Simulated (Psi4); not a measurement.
**HF/3-21G run of CHF3O3S (triflic acid)**

What is the energy change on altering one bond length of CHF3O3S (triflic acid) at HF/3-21G? The job is set up through a Python script.

The results are computed with Psi4 1.11.

1 further run of the same task is left out (set aside as unsound or not needed). Runs told in other sessions of the task aren't counted.

## (1) The structure to begin with

CHF3O3S: 9 atoms, total charge 0, spin state singlet. SMILES: `O=S(=O)(O)C(F)(F)F`. The shape is that of a PBE0-D4/def2-TZVP optimisation. This is one conformer, not always the lowest.

Bond lengths: O1–S2 1.422 Å, S2–O3 1.414 Å, S2–O4 1.577 Å, S2–C5 1.848 Å, C5–F6 1.327 Å, C5–F7 1.320 Å, C5–F8 1.319 Å, O4–H9 0.968 Å. Some angles: O1–S2–O3 123.8°, O1–S2–O4 109.3°, O1–S2–C5 106.8°, O3–S2–O4 107.4°, O3–S2–C5 107.2°, O4–S2–C5 99.5°, S2–C5–F6 109.4°, S2–C5–F7 108.8°, S2–C5–F8 110.4°, F6–C5–F7 109.4°.

## (2) Energy and forces at HF/3-21G

calc.py

```python
import psi4

psi4.set_memory('2200 MB')
psi4.set_num_threads(1)
psi4.set_output_file('chf3o3s.out', False)

molecule = psi4.geometry("""
0 1
O      1.462890    -0.581870     0.985740
S      0.298500    -0.778940     0.194370
O      0.144480    -1.837650    -0.729970
O     -0.972740    -0.777950     1.128120
C      0.003130     0.796730    -0.725230
F     -0.076560     1.801740     0.138180
F      1.014380     1.004120    -1.547510
F     -1.120920     0.723830    -1.412290
H     -0.753170    -0.350000     1.968590
units angstrom
symmetry c1
""")

psi4.set_options(dict(basis='3-21G', puream=True, e_convergence=1e-09, d_convergence=1e-08, scf_type='pk'))

E, wfn = psi4.gradient("scf", molecule=molecule, return_wfn=True)
psi4.oeprop(wfn, "MAYER_INDICES", "QUADRUPOLE", "LOWDIN_CHARGES", title="SCF")
print('gradient / Eh bohr^-1')
print(E.np.round(6))
print(f'energy = {wfn.energy():.10f} Eh')
```

Command:

```
$ python calc.py
```

chf3o3s.out, cut to the lines that bear on the results:

```text
[...]
  Running in c1 symmetry.
[...]
  Nuclear repulsion =  572.265529984232899
[...]
  Multiplicity = 1
[...]
  Nalpha       = 37
  Nbeta        = 37
[...]
    Number of basis functions: 78
[...]
   @RHF iter   1:  -953.15937114286555    5.22340e-01   1.11665e-02 ADIIS/DIIS
[...]
   @RHF iter  13:  -953.53119514245304   -2.38742e-12   4.52483e-09 DIIS
[...]
    Orbital Energies [Eh]
    ---------------------
    Doubly Occupied:
       1A    -91.678866     2A    -26.280786     3A    -26.278053
       4A    -26.277020     5A    -20.588316     6A    -20.507671
       7A    -20.500378     8A    -11.536667     9A     -9.270364
      10A     -6.947662    11A     -6.943611    12A     -6.941990
      13A     -1.806287    14A     -1.700627    15A     -1.698905
      16A     -1.623125    17A     -1.472362    18A     -1.446987
      19A     -1.083120    20A     -0.957128    21A     -0.896365
      22A     -0.875749    23A     -0.872944    24A     -0.781296
      25A     -0.756669    26A     -0.747449    27A     -0.736751
      28A     -0.723570    29A     -0.708712    30A     -0.707864
      31A     -0.695959    32A     -0.648366    33A     -0.615392
      34A     -0.547910    35A     -0.537648    36A     -0.517687
[...]
  @RHF Final Energy:  -953.53119514245304
   => Energetics <=
    Nuclear Repulsion Energy =            572.2655299842328986
    One-Electron Energy =               -2456.7764909358279510
    Two-Electron Energy =                 930.9797658091420089
    Total Energy =                       -953.5311951424530434
[...]
  -Total Gradient:
     Atom            X                  Y                   Z
    ------   -----------------  -----------------  -----------------
       1       -0.145713609590    -0.023707555677    -0.102139457578
       2        0.076216045504    -0.104539955215     0.033564446559
       3        0.014428661097     0.142328299289     0.122301839534
       4        0.041529445367    -0.011450769244    -0.041023903409
       5        0.004350966634    -0.008289771123     0.002572955228
       6       -0.000582772432    -0.003448326083    -0.012776827805
       7       -0.013362346949     0.001578483238     0.007403349657
       8        0.011239168167     0.006570530782     0.004485135106
       9        0.011894442203     0.000959064031    -0.014387537295
[...]
 Multipole Moments:
 ------------------------------------------------------------------------------------
     Multipole            Electronic (a.u.)      Nuclear  (a.u.)        Total (a.u.)
 ------------------------------------------------------------------------------------
 L = 1.  Multiply by 2.5417464519 to convert [e a0] to [Debye]
 Dipole X            :         -0.2048705           -0.3310855           -0.5359560
 Dipole Y            :          4.6224783           -3.6910784            0.9313999
 Dipole Z            :         -3.2867071            4.1242084            0.8375013
 Magnitude           :                                                    1.3624107
 L = 2.  Multiply by 1.3450342976 to convert [e a0^2] to [Debye ang]
 Quadrupole XX       :       -208.6567940          166.8327339          -41.8240601
 Quadrupole XY       :         19.2489789          -19.6663978           -0.4174189
[...]
```

Standard output:

```text
gradient / Eh bohr^-1
[[-0.145714 -0.023708 -0.102139]
 [ 0.076216 -0.10454   0.033564]
 [ 0.014429  0.142328  0.122302]
 [ 0.041529 -0.011451 -0.041024]
 [ 0.004351 -0.00829   0.002573]
 [-0.000583 -0.003448 -0.012777]
 [-0.013362  0.001578  0.007403]
 [ 0.011239  0.006571  0.004485]
 [ 0.011894  0.000959 -0.014388]]
energy = -953.5311951425 Eh
```

Wall time 2.4 s (1 thread of AMD EPYC 9R45 (Zen 5), shared host); peak memory 0.25 GiB.

## (3) The distorted shape at the same level

job.py

```python
import psi4

psi4.set_memory('2200 MB')
psi4.set_num_threads(1)
psi4.core.set_output_file('chf3o3s.out', False)

geom = psi4.geometry("""
0 1
O      1.551503    -1.054580     1.261625
S      0.387113    -1.251650     0.470255
O      0.233093    -2.310360    -0.454085
O     -0.884127    -1.250660     1.404005
C      0.003130     0.796730    -0.725230
F     -0.076560     1.801740     0.138180
F      1.014380     1.004120    -1.547510
F     -1.120920     0.723830    -1.412290
H     -0.664557    -0.822710     2.244475
symmetry c1
no_reorient
no_com
""")

psi4.set_options(dict(puream=True, e_convergence=1e-09, d_convergence=1e-08, scf_type='pk'))

e_tot, wfn = psi4.gradient("hf/3-21G", return_wfn=True)
print('gradient / Eh bohr^-1')
print(e_tot.np.round(6))
print(f'energy = {wfn.energy():.10f} Eh')
```

Command:

```
$ python job.py
```

chf3o3s.out, cut to the lines that bear on the results:

```text
[...]
  Running in c1 symmetry.
[...]
  Nuclear repulsion =  532.670547746391549
[...]
  Multiplicity = 1
[...]
  Nalpha       = 37
  Nbeta        = 37
[...]
    Number of basis functions: 78
[...]
   @RHF iter   1:  -953.11318647964708    8.28042e-02   1.10069e-02 ADIIS/DIIS
[...]
   @RHF iter  14:  -953.48530274194991   -6.36646e-12   9.18716e-09 DIIS
[...]
  @RHF Final Energy:  -953.48530274194991
   => Energetics <=
    Nuclear Repulsion Energy =            532.6705477463915486
    One-Electron Energy =               -2378.5630430951014205
    Two-Electron Energy =                 892.4071926067599634
    Total Energy =                       -953.4853027419499085
[...]
 Multipole Moments:
 ------------------------------------------------------------------------------------
     Multipole            Electronic (a.u.)      Nuclear  (a.u.)        Total (a.u.)
 ------------------------------------------------------------------------------------
 L = 1.  Multiply by 2.5417464519 to convert [e a0] to [Debye]
 Dipole X            :        -21.4649758           20.9832978           -0.4816780
 Dipole Y            :         40.8573163          -40.1119315            0.7453848
 Dipole Z            :          5.2378109           -4.3181092            0.9197016
 Magnitude           :                                                    1.2780702
[...]
  -Total Gradient:
     Atom            X                  Y                   Z
    ------   -----------------  -----------------  -----------------
       1       -0.140172174030    -0.023852938681    -0.100341366841
       2        0.079826206977    -0.157138787177     0.067320143571
       3        0.016685653617     0.137102178818     0.118851828224
       4        0.041872450594    -0.007531943587    -0.041441528420
       5       -0.007179553077     0.037923813772    -0.026307349998
       6       -0.000790413411     0.000669415499    -0.011062702866
       7       -0.010856926116     0.004930681199     0.003767453304
       8        0.009469520432     0.008698639405     0.002260209587
       9        0.011145235013    -0.000801059233    -0.013046686563
[...]
```

On the terminal:

```text
gradient / Eh bohr^-1
[[-0.140172 -0.023853 -0.100341]
 [ 0.079826 -0.157139  0.06732 ]
 [ 0.016686  0.137102  0.118852]
 [ 0.041872 -0.007532 -0.041442]
 [-0.00718   0.037924 -0.026307]
 [-0.00079   0.000669 -0.011063]
 [-0.010857  0.004931  0.003767]
 [ 0.00947   0.008699  0.00226 ]
 [ 0.011145 -0.000801 -0.013047]]
energy = -953.4853027419 Eh
```

Wall time 2.3 s (1 thread of AMD EPYC 9R45 (Zen 5), shared host); peak memory 0.25 GiB.

## (4) Summary of results

Level: HF/3-21G.

| quantity | value |
| --- | --- |
| first shape: total energy | -953.53120 Eh |
| first shape: dipole moment | 3.46 D |
| first shape: HOMO energy | -13.56 eV |
| first shape: LUMO energy | 4.52 eV |
| first shape: HOMO–LUMO gap | 18.07 eV |
| first shape: largest force on an atom | 9.678 eV/Å |
| distorted shape: total energy | -953.48530 Eh |
| distorted shape: dipole moment | 3.25 D |
| distorted shape: HOMO energy | -11.58 eV |
| distorted shape: LUMO energy | 0.04 eV |
| distorted shape: HOMO–LUMO gap | 11.62 eV |
| distorted shape: largest force on an atom | 9.702 eV/Å |
| energy change with the S2–C5 bond stretched from 1.848 to 2.403 Å | 1.249 eV |

**Reading.** With the S2–C5 bond stretched from 1.848 to 2.403 Å the energy rises by 1.25 eV (29 kcal/mol). The first shape isn't relaxed at this level, so the change isn't measured from a minimum. The largest force (first shape) is 9.68 eV/Å: too large for a shape near rest; a basis without polarisation functions on a geometry from another level can give that.
